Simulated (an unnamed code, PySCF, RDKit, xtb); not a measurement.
# Isomers of CH9N3Ti, a sample narrowed down, part 3 of 3

Which of a sample of isomers of CH9N3Ti is the most stable in the gas at 298.15 K, and what are its properties? The sample is small against all isomers, and the most stable one of this formula need not be in it. One structure proposed beforehand is put among the starts (marked given), to see whether the search confirms or beats it.

xtb, the unnamed code and PySCF; isolated molecules. The steps go on from the part before.

## Step 14: Electronic excitations (TD-CAM-B3LYP/def2-SVPD)

An in-house driver calls PySCF's response routines at TD-CAM-B3LYP/def2-SVPD; it has no typed input.

Standard output:

```text
coarse grid: 50240 points
cycle   1  E = -1056.8182795590  dE = -5.964e-02  |g| = 9.203e-01  |ddm| = 4.413e+00
cycle   2  E = -1056.2189648592  dE =  5.993e-01  |g| = 2.048e+00  |ddm| = 2.784e+00
cycle   3  E = -1056.9864013295  dE = -7.674e-01  |g| = 3.554e-01  |ddm| = 1.891e+00
cycle   4  E = -1057.0183457542  dE = -3.194e-02  |g| = 9.599e-02  |ddm| = 6.477e-01
cycle   5  E = -1057.0207201348  dE = -2.374e-03  |g| = 1.710e-02  |ddm| = 1.606e-01
cycle   6  E = -1057.0208019908  dE = -8.186e-05  |g| = 5.503e-03  |ddm| = 2.160e-02
cycle   7  E = -1057.0208157694  dE = -1.378e-05  |g| = 9.585e-04  |ddm| = 1.305e-02
cycle   8  E = -1057.0208166519  dE = -8.826e-07  |g| = 3.824e-04  |ddm| = 3.128e-03
final grid: 105792 points
cycle   9  E = -1057.0207953779  dE = -1.654e-07  |g| = 2.615e-04  |ddm| = 4.740e-03
cycle  10  E = -1057.0207953935  dE = -1.555e-08  |g| = 2.957e-04  |ddm| = 9.296e-04
cycle  11  E = -1057.0207954138  dE = -2.026e-08  |g| = 9.456e-05  |ddm| = 4.491e-04
cycle  12  E = -1057.0207954169  dE = -3.123e-09  |g| = 4.683e-05  |ddm| = 1.678e-04
cycle  13  E = -1057.0207954184  dE = -1.513e-09  |g| = 2.331e-05  |ddm| = 1.336e-04
cycle  14  E = -1057.0207954186  dE = -1.949e-10  |g| = 3.543e-06  |ddm| = 3.899e-05
converged SCF energy = -1057.0207954186

Static polarisability (au): isotropic 80.876, principal 79.693 79.699 83.237

Singlet excitations
state   eV       nm        f      main configurations
  1   4.3231    286.8   0.00119   H->L 0.66, H-1->L 0.31
  2   4.3249    286.7   0.00120   H->L+1 0.66, H-1->L+1 0.31
  3   4.8703    254.6   0.00154   H-1->L 0.48, H->L 0.25, H-2->L+1 0.12
  4   4.8724    254.5   0.00154   H-1->L+1 0.47, H->L+1 0.25, H-3->L+1 0.13
  5   4.9682    249.6   0.00504   H-2->L+1 0.45, H-3->L 0.45
  6   5.2953    234.1   0.04809   H-2->L 0.33, H-3->L+1 0.31, H-1->L+1 0.19
  7   5.2958    234.1   0.04810   H-3->L 0.33, H-2->L+1 0.32, H-1->L 0.18
  8   5.3598    231.3   0.02238   H-3->L+1 0.41, H-2->L 0.40

Triplet excitations (Tamm-Dancoff, eV): 3.9898 3.9916 4.4930
```

The roots found:

```csv
excited state,energy (eV),strength
1,4.323,0.0012
2,4.325,0.0012
3,4.870,0.0015
4,4.872,0.0015
5,4.968,0.0050
6,5.295,0.0481
7,5.296,0.0481
8,5.360,0.0224
```

## Step 15: NMR shieldings (GIAO PBE0/pcSseg-1)

An in-house driver calls PySCF's response routines at GIAO PBE0/pcSseg-1; it has no typed input.

Standard output:

```text
coarse grid: 50240 points
cycle   1  E = -1056.5562032430  dE = -2.416e-02  |g| = 9.832e-01  |ddm| = 3.533e+00
cycle   2  E = -1055.1977774701  dE =  1.358e+00  |g| = 3.115e+00  |ddm| = 1.813e+00
cycle   3  E = -1056.6765009172  dE = -1.479e+00  |g| = 5.894e-01  |ddm| = 1.566e+00
cycle   4  E = -1056.7553951870  dE = -7.889e-02  |g| = 1.734e-01  |ddm| = 6.641e-01
cycle   5  E = -1056.7613576251  dE = -5.962e-03  |g| = 1.759e-02  |ddm| = 1.189e-01
cycle   6  E = -1056.7614208286  dE = -6.320e-05  |g| = 8.154e-03  |ddm| = 1.831e-02
cycle   7  E = -1056.7614370651  dE = -1.624e-05  |g| = 1.596e-03  |ddm| = 6.100e-03
cycle   8  E = -1056.7614377112  dE = -6.461e-07  |g| = 2.860e-04  |ddm| = 1.213e-03
final grid: 105792 points
cycle   9  E = -1056.7614388572  dE = -8.530e-08  |g| = 4.204e-04  |ddm| = 2.079e-03
cycle  10  E = -1056.7614386596  dE =  1.976e-07  |g| = 1.068e-03  |ddm| = 9.612e-04
cycle  11  E = -1056.7614388916  dE = -2.320e-07  |g| = 1.315e-04  |ddm| = 7.109e-04
cycle  12  E = -1056.7614388951  dE = -3.486e-09  |g| = 2.741e-05  |ddm| = 1.057e-04
cycle  13  E = -1056.7614388953  dE = -2.012e-10  |g| = 1.002e-05  |ddm| = 2.830e-05
converged SCF energy = -1056.7614388953

GIAO shielding tensors (ppm)
atom      isotropic    diamagn.    paramagn.     s11        s22        s33       span
  0 C      146.018     252.389    -106.370    128.873    128.965    180.217     51.344
  1 N       56.897     323.099    -266.201   -243.190    167.585    246.298    489.488
  2 N       56.951     322.899    -265.948   -242.990    167.549    246.295    489.285
  3 N       56.858     322.510    -265.652   -243.254    167.557    246.272    489.526
  4 Ti    -966.474    1602.879   -2569.353  -1127.574  -1127.253   -644.595    482.979
  5 H       30.553      30.956      -0.403     27.497     31.244     32.917      5.420
  6 H       30.551      30.618      -0.067     27.486     31.246     32.920      5.434
  7 H       30.552      32.170      -1.617     27.498     31.244     32.915      5.417
  8 H       24.598      32.366      -7.768     18.643     25.807     29.343     10.700
  9 H       25.073      31.474      -6.401     19.432     27.361     28.426      8.994
 10 H       25.078      30.074      -4.996     19.439     27.363     28.431      8.992
 11 H       24.600      33.254      -8.654     18.653     25.805     29.342     10.689
 12 H       25.076      29.602      -4.526     19.430     27.359     28.440      9.010
 13 H       24.594      30.960      -6.366     18.639     25.800     29.343     10.705
```

Isotropic shieldings (absolute, not shifts):

```csv
atoms,shielding (ppm)
C1,146.0
N2,56.9
N3,57.0
N4,56.9
Ti5,-966.5
H6,30.55
H7,30.55
H8,30.55
H9,24.60
H10,25.07
H11,25.08
H12,24.60
H13,25.08
H14,24.59
```

## Step 16: The cation at the same geometry (PBE0/def2-SVPD)

Contents of input.yaml:

```yaml
basis:
  gaussian: {orbitals: def2-SVPD}
crystal:
  periodic: [false, false, false]
  atoms:
    - symbol: C
      position_ang: [0.044649, 0.222569, -1.180152]
    - symbol: "N"
      position_ang: [2.797722, -0.464252, 0.295126]
    - symbol: "N"
      position_ang: [0.962019, -2.782804, -0.590150]
    - symbol: N
      position_ang: [2.502369, -1.141114, -2.702354]
    - symbol: Ti
      position_ang: [1.652544, -1.103758, -1.037322]
    - symbol: H
      position_ang: [0.404961, 1.254217, -1.336877]
    - symbol: H
      position_ang: [-0.607843, -0.050252, -2.027828]
    - symbol: H
      position_ang: [-0.559203, 0.201958, -0.256230]
    - symbol: H
      position_ang: [3.137390, 0.495753, 0.290811]
    - symbol: H
      position_ang: [3.106587, -0.934007, 1.140992]
    - symbol: H
      position_ang: [1.054200, -3.658754, -1.095861]
    - symbol: H
      position_ang: [0.335951, -2.907725, 0.203239]
    - symbol: H
      position_ang: [3.469463, -0.923436, -2.923431]
    - symbol: H
      position_ang: [1.983158, -1.312931, -3.561396]
total_charge: 1
magnetization: {spin_polarized: true, initial_magnetization: 1}
hamiltonian: {xc: {name: PBE0}}
```

The run is started by

```bash
$ dft run input.yaml --threads 2 --pin off --max-ram 6090MiB --events-out events.jsonl --progress --plain --runs-dir runs
```

Standard output (excerpt; [...] marks lines left out):

```text
Warning: RAYON_NUM_THREADS=2 ignored (pool sized by the plan → 2); use --threads N
Functional definition: PBE0
  name "PBE0"
[...]
1761 factors; their error is unknown
[...]
mean field -28744.09448082 eV, -1056.3259887232 hartree, gradient 1.1e-5 eV, S^2 0.797705; 6 other end points of the search recorded, 0 dependent functions left out
reference -28744.09453393 eV, -1056.3259906750 hartree; 29, 28 occupied and 157, 158 virtual orbitals, 1761 factors
Total energy: -28744.09453393 eV, -1056.3259906750 hartree
```

Run time: 28 s. Hardware: 2 threads of Arm Neoverse V1, shared host; peak memory 0.7 GiB.

Difference from the parent: 8.76 eV.

## Step 17: The anion at the same geometry (PBE0/def2-SVPD)

Contents of input.yaml:

```yaml
crystal:
  periodic: [false, false, false]
  atoms:
    - {symbol: C, position_ang: [0.044649, 0.222569, -1.180152]}
    - {symbol: "N", position_ang: [2.797722, -0.464252, 0.295126]}
    - {symbol: "N", position_ang: [0.962019, -2.782804, -0.590150]}
    - {symbol: "N", position_ang: [2.502369, -1.141114, -2.702354]}
    - {symbol: Ti, position_ang: [1.652544, -1.103758, -1.037322]}
    - {symbol: H, position_ang: [0.404961, 1.254217, -1.336877]}
    - {symbol: H, position_ang: [-0.607843, -0.050252, -2.027828]}
    - {symbol: H, position_ang: [-0.559203, 0.201958, -0.256230]}
    - {symbol: H, position_ang: [3.137390, 0.495753, 0.290811]}
    - {symbol: H, position_ang: [3.106587, -0.934007, 1.140992]}
    - {symbol: H, position_ang: [1.054200, -3.658754, -1.095861]}
    - {symbol: H, position_ang: [0.335951, -2.907725, 0.203239]}
    - {symbol: H, position_ang: [3.469463, -0.923436, -2.923431]}
    - {symbol: H, position_ang: [1.983158, -1.312931, -3.561396]}
basis:
  gaussian: {orbitals: def2-SVPD}
total_charge: -1
magnetization: {spin_polarized: true, initial_magnetization: 1}
hamiltonian: {xc: pbe0}
scf: {lower_state_search: off}
```

The run is started by

```bash
$ dft run input.yaml --threads 2 --pin off --max-ram 6090MiB --events-out events.jsonl --progress --plain --runs-dir runs
```

Standard output (excerpt; [...] marks lines left out):

```text
Warning: RAYON_NUM_THREADS=2 ignored (pool sized by the plan → 2); use --threads N
Functional definition: PBE0
  name "PBE0"
[...]
1761 factors; their error is unknown
[...]
mean field -28752.12001719 eV, -1056.6209217450 hartree, gradient 2.2e-6 eV, S^2 0.752967; 0 other end points of the search recorded, 0 dependent functions left out
reference -28752.12007696 eV, -1056.6209239414 hartree; 30, 29 occupied and 156, 157 virtual orbitals, 1761 factors
Total energy: -28752.12007696 eV, -1056.6209239414 hartree
Checks for a lower state left out: stability, starts, cluster_reference, orbital_swaps, neighbouring_geometries, increment
```

Wall time 20 s (2 threads of Arm Neoverse V1, shared host); peak memory 0.68 GiB.

Parent less the species with the added electron: -0.73 eV. In this basis the extra electron isn't bound at this geometry, so the number hangs on the basis; a diffuse state bound by the dipole can't be described by it.

## Step 18: The triplet at the same geometry (PBE0/def2-SVPD)

Contents of input.yaml:

```yaml
crystal:
  periodic: [false, false, false]
  atoms:
    - symbol: C
      position_ang: [0.044649, 0.222569, -1.180152]
    - symbol: "N"
      position_ang: [2.797722, -0.464252, 0.295126]
    - symbol: "N"
      position_ang: [0.962019, -2.782804, -0.590150]
    - symbol: N
      position_ang: [2.502369, -1.141114, -2.702354]
    - symbol: Ti
      position_ang: [1.652544, -1.103758, -1.037322]
    - symbol: H
      position_ang: [0.404961, 1.254217, -1.336877]
    - symbol: H
      position_ang: [-0.607843, -0.050252, -2.027828]
    - symbol: H
      position_ang: [-0.559203, 0.201958, -0.256230]
    - symbol: H
      position_ang: [3.137390, 0.495753, 0.290811]
    - symbol: H
      position_ang: [3.106587, -0.934007, 1.140992]
    - symbol: H
      position_ang: [1.054200, -3.658754, -1.095861]
    - symbol: H
      position_ang: [0.335951, -2.907725, 0.203239]
    - symbol: H
      position_ang: [3.469463, -0.923436, -2.923431]
    - symbol: H
      position_ang: [1.983158, -1.312931, -3.561396]
basis:
  gaussian: {orbitals: def2-SVPD}
magnetization: {spin_polarized: true, initial_magnetization: 2}
hamiltonian: {xc: {name: PBE0}}
```

The run is started by

```bash
$ dft run input.yaml --threads 2 --pin off --max-ram 6090MiB --events-out events.jsonl --progress --plain --runs-dir runs
```

Standard output (excerpt; [...] marks lines left out):

```text
Warning: RAYON_NUM_THREADS=2 ignored (pool sized by the plan → 2); use --threads N
Functional definition: PBE0
  name "PBE0"
[...]
1761 factors; their error is unknown
[...]
mean field -28748.84921944 eV, -1056.5007221446 hartree, gradient 2.1e-6 eV, S^2 2.007874; 18 other end points of the search recorded, 0 dependent functions left out
reference -28748.84927997 eV, -1056.5007243689 hartree; 30, 28 occupied and 156, 158 virtual orbitals, 1761 factors
Total energy: -28748.84927997 eV, -1056.5007243689 hartree
```

Wall time 4 min (2 threads of Arm Neoverse V1, shared host); peak memory 1.1 GiB.

It lies 4.00 eV above the singlet.

## Step 19: What came out

The summary covers parts 1 to 3.

| quantity | value |
| --- | --- |
| lowest structure found | [CH3][Ti]([NH2])([NH2])[NH2], singlet |
| next finalist | [CH2][Ti]([NH2])([NH2])[NH3] ‡, singlet, 25.5 kcal/mol higher in G |
| share at equilibrium, among the finalists | 100.0 % |
| funnel | 8 starts, 5 minima at GFN2-xTB from these starts (7 with those found later), 6 screening runs, 3 relaxed, 2 ranked |
| dipole moment (PBE0/def2-SVPD) | 1.08 D |
| HOMO energy (PBE0/def2-SVPD) | -6.98 eV |
| LUMO energy (PBE0/def2-SVPD) | -0.75 eV |
| HOMO–LUMO gap (PBE0/def2-SVPD) | 6.23 eV |
| lowest excitation (TD-CAM-B3LYP/def2-SVPD) | 4.32 eV (f = 0.001) |
| lowest triplet excitation, same level, Tamm-Dancoff | 3.99 eV |
| vertical ionisation energy | 8.76 eV |
| vertical electron affinity | -0.73 eV (unbound: the value depends on the basis) |
| vertical triplet less singlet | +4.00 eV |

**Reading.** The lowest structure found is `[CH3][Ti]([NH2])([NH2])[NH2]`. The margin of 25.5 kcal/mol over the next finalist is beyond the usual error of the last level; it says nothing of structures that weren't ranked. HF/STO-3G, r2SCAN-D4/def2-SVP, PBE0-D4/def2-SVP, HF/def2-SVP and MP2/def2-SVP already put its bonding pattern lowest among the structures in one piece; GFN2-xTB favours the triplet [NH2][C]([NH2])([NH2])[TiH3] ‡ (c213, not a finalist). The structure proposed beforehand is the winner. Lowest found is not proven lowest: the search is finite, and each finalist counts with one conformer. Only 1 drawn pattern was tried, so whole families of isomers are missing, and the result ranks this sample alone. The lowest isomer need not be the one that is made and kept in a bottle, which depends on barriers.

‡ marks the bonded skeleton alone, with all bonds drawn single: no Lewis structure was assigned that passes a check against the bond lengths.
